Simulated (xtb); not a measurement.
# [B6NH7]+ (closo-2-NB6 (H on N)): levels of theory compared

Aim: a comparison of 3 runs (GFN2-xTB, GFN0-xTB, GFN1-xTB) of [B6NH7]+ (closo-2-NB6 (H on N)). 

Program for the calculation: xtb 6.7.1.

5 further runs of the same task are left out: 5 set aside as unsound or not needed.

**1. Starting point**

[B6NH7]+: 14 atoms, total charge +1, spin state doublet. Geometry: relaxed at GFN2-xTB. That shape belongs to the parent species and isn't relaxed for this state.

Some bond lengths: B1–N2 1.500 Å, B1–B3 1.793 Å, N2–B3 1.647 Å, B3–B4 1.787 Å, N2–B5 1.500 Å, B3–B5 1.794 Å, B4–B5 1.623 Å, B1–B6 1.794 Å, N2–B6 1.647 Å, B4–B6 1.786 Å, B5–B6 1.794 Å, B1–B7 1.623 Å, B3–B7 1.787 Å, B4–B7 1.676 Å, B6–B7 1.787 Å, B1–H8 1.176 Å. Some angles: B1–N2–B3 69.3°, B1–N2–B5 121.6°, B1–N2–B6 69.3°, B3–N2–B5 69.3°, B3–N2–B6 87.3°, B5–N2–B6 69.3°, N2–B1–B3 59.2°, N2–B1–B6 59.2°, N2–B1–B7 102.3°, B3–B1–B6 78.7°.

**2. Energy and forces at GFN2-xTB (run 1)**

Input file struc.xyz:

```xyz
14
start
B     -0.72809000    -1.14971000     0.14718000
N     -0.74628000     0.18633000     0.82990000
B     -0.71449000     0.36900000    -0.80613000
B      1.05823000     0.58779000    -0.75353000
B      0.20170000     1.28114000     0.43804000
B      0.79326000    -0.38880000     0.71837000
B      0.46407000    -0.96779000    -0.93944000
H     -1.50678000    -1.94960000     0.51836000
H     -1.41390000     0.35268000     1.57172000
H     -1.66185000     0.79665000    -1.35513000
H      1.92894000     1.06184000    -1.37753000
H      0.11823000     2.29596000     1.02677000
H      1.35464000    -0.72034000     1.69619000
H      0.85232000    -1.75513000    -1.71477000
```

Command:

```console
$ xtb struc.xyz --gfn 2 -c 1 --uhf 1 --grad > out.txt 2> xtb.err
```

Standard output:

```text
* xtb version 6.7.1
[...]
          :  # basis functions                  35          :
[...]
          :  # electrons                        29          :
[...]
          :  Hamiltonian                  GFN2-xTB          :
[...]
          :  net charge                          1          :
          :  unpaired electrons                  1          :
[...]
   *** convergence criteria satisfied after 14 iterations ***
[...]
         ::                     SUMMARY                     ::
         :::::::::::::::::::::::::::::::::::::::::::::::::::::
         :: total energy             -13.445671870177 Eh    ::
         :: gradient norm              0.046978932234 Eh/a0 ::
         :: HOMO-LUMO gap              5.062979743305 eV    ::
         ::.................................................::
         :: SCC energy               -13.607883217706 Eh    ::
         :: -> isotropic ES            0.148077525357 Eh    ::
         :: -> anisotropic ES         -0.006811670715 Eh    ::
         :: -> anisotropic XC          0.004860424546 Eh    ::
         :: -> dispersion             -0.008225498172 Eh    ::
         :: repulsion energy           0.162211347529 Eh    ::
         :: add. restraining           0.000000000000 Eh    ::
         :: total charge               1.000000000009 e     ::
         :::::::::::::::::::::::::::::::::::::::::::::::::::::
[...]
        15        1.0001           -0.5606187             -15.2552 (HOMO)
        16                         -0.3745576             -10.1922 (LUMO)
[...]
          | TOTAL ENERGY              -13.445671870177 Eh   |
          | GRADIENT NORM               0.046978932234 Eh/α |
          | HOMO-LUMO GAP               5.062979743305 eV   |
           -------------------------------------------------
[...]
```

Standard error:

```text
normal termination of xtb
```

Wall time 0.029 s (1 thread of AMD EPYC 9R45 (Zen 5), shared host).

**3. Energy and gradient at GFN0-xTB (run 2)**

Input file input.xyz:

```xyz
14

B     -0.728090    -1.149710     0.147180
N     -0.746280     0.186330     0.829900
B     -0.714490     0.369000    -0.806130
B      1.058230     0.587790    -0.753530
B      0.201700     1.281140     0.438040
B      0.793260    -0.388800     0.718370
B      0.464070    -0.967790    -0.939440
H     -1.506780    -1.949600     0.518360
H     -1.413900     0.352680     1.571720
H     -1.661850     0.796650    -1.355130
H      1.928940     1.061840    -1.377530
H      0.118230     2.295960     1.026770
H      1.354640    -0.720340     1.696190
H      0.852320    -1.755130    -1.714770
```

Command:

```console
$ xtb input.xyz -c 1 -u 1 --grad --gfn 0 --parallel 1 > input.out 2> xtb.err
```

Standard output:

```text
* xtb version 6.7.1
[...]
          :  # basis functions                  42          :
[...]
          :  # electrons                        29          :
[...]
 Zeroth order Hamiltonian       ...        0 min,  0.000 sec ( 12.898%)
[...]
         ::                     SUMMARY                     ::
         :::::::::::::::::::::::::::::::::::::::::::::::::::::
         :: total energy             -12.772380444487 Eh    ::
         :: gradient norm              0.090066908399 Eh/a0 ::
         :: HOMO-LUMO gap              4.721120847580 eV    ::
         ::.................................................::
         :: H0 energy                -14.272335994302 Eh    ::
         :: repulsion energy           0.223340582408 Eh    ::
         :: electrostat energy         1.316349520314 Eh    ::
         :: -> Gsolv                   0.000000000000 Eh    ::
         ::    -> Gsasa                0.000000000000 Eh    ::
         ::    -> Gshift               0.000000000000 Eh    ::
         :: dispersion energy         -0.003818905813 Eh    ::
         :: short-range corr.         -0.035915647094 Eh    ::
         :: add. restraining           0.000000000000 Eh    ::
         :: total charge               1.000000000000 e     ::
         :::::::::::::::::::::::::::::::::::::::::::::::::::::
[...]
        15        1.1290           -0.3705101             -10.0821 (HOMO)
        16                         -0.1970121              -5.3610 (LUMO)
[...]
          | TOTAL ENERGY              -12.772380444487 Eh   |
          | GRADIENT NORM               0.090066908399 Eh/α |
          | HOMO-LUMO GAP               4.721120847580 eV   |
           -------------------------------------------------
[...]
```

Standard error:

```text
normal termination of xtb
```

Wall time 0.025 s (1 thread of AMD EPYC 9R45 (Zen 5), shared host).

**4. Energy and gradient at GFN1-xTB (run 3)**

Input file coord:

```
$coord angs
    -0.7280900    -1.1497100     0.1471800  B
    -0.7462800     0.1863300     0.8299000  N
    -0.7144900     0.3690000    -0.8061300  B
     1.0582300     0.5877900    -0.7535300  B
     0.2017000     1.2811400     0.4380400  B
     0.7932600    -0.3888000     0.7183700  B
     0.4640700    -0.9677900    -0.9394400  B
    -1.5067800    -1.9496000     0.5183600  H
    -1.4139000     0.3526800     1.5717200  H
    -1.6618500     0.7966500    -1.3551300  H
     1.9289400     1.0618400    -1.3775300  H
     0.1182300     2.2959600     1.0267700  H
     1.3546400    -0.7203400     1.6961900  H
     0.8523200    -1.7551300    -1.7147700  H
$end
```

Command:

```console
$ xtb coord --chrg 1 -u 1 --gfn 1 --grad -P 1 > out.txt 2> xtb.err
```

Standard output:

```text
* xtb version 6.7.1
[...]
          :  # basis functions                  42          :
[...]
          :  # electrons                        29          :
[...]
          :  Hamiltonian                  GFN1-xTB          :
[...]
          :  net charge                          1          :
          :  unpaired electrons                  1          :
[...]
   *** convergence criteria satisfied after 10 iterations ***
[...]
         ::                     SUMMARY                     ::
         :::::::::::::::::::::::::::::::::::::::::::::::::::::
         :: total energy             -14.871007728283 Eh    ::
         :: gradient norm              0.090561477046 Eh/a0 ::
         :: HOMO-LUMO gap              5.360950373178 eV    ::
         ::.................................................::
         :: SCC energy               -15.097287053210 Eh    ::
         :: -> electrostatic           0.108230542842 Eh    ::
         :: repulsion energy           0.232112366162 Eh    ::
         :: dispersion energy         -0.005833041235 Eh    ::
         :: halogen bond corr.         0.000000000000 Eh    ::
         :: add. restraining           0.000000000000 Eh    ::
         :: total charge               1.000000000418 e     ::
         :::::::::::::::::::::::::::::::::::::::::::::::::::::
[...]
        15        1.0009           -0.6078789             -16.5412 (HOMO)
        16                         -0.4108676             -11.1803 (LUMO)
[...]
          | TOTAL ENERGY              -14.871007728283 Eh   |
          | GRADIENT NORM               0.090561477046 Eh/α |
          | HOMO-LUMO GAP               5.360950373178 eV   |
           -------------------------------------------------
[...]
```

Standard error:

```text
normal termination of xtb
```

Run time: 0.029 s. Hardware: 1 thread of AMD EPYC 9R45 (Zen 5), shared host.

**5. The series**

```csv
run,level,energy (Eh),HOMO energy (eV),LUMO energy (eV),dispersion energy (kJ/mol),wall time
1,GFN2-xTB,-13.445672,-15.26,-10.19,-21.60,0.029 s
2,GFN0-xTB,-12.772380,-10.08,-5.36,-10.03,0.025 s
3,GFN1-xTB,-14.871008,-16.54,-11.18,-15.31,0.029 s
```

**6. Results**

| quantity | value |
| --- | --- |
| run 3: total energy | -14.87101 Eh |
| run 3: HOMO energy (partly filled) | -16.54 eV |
| run 3: LUMO energy | -11.18 eV |
| run 3: dispersion energy | -15.31 kJ/mol |
| run 3: largest force on an atom | 2.370 eV/Å |

Force-field and semi-empirical energies have zeros of their own, so their totals don't compare. All runs together took 0.083 s, the longest 0.029 s.
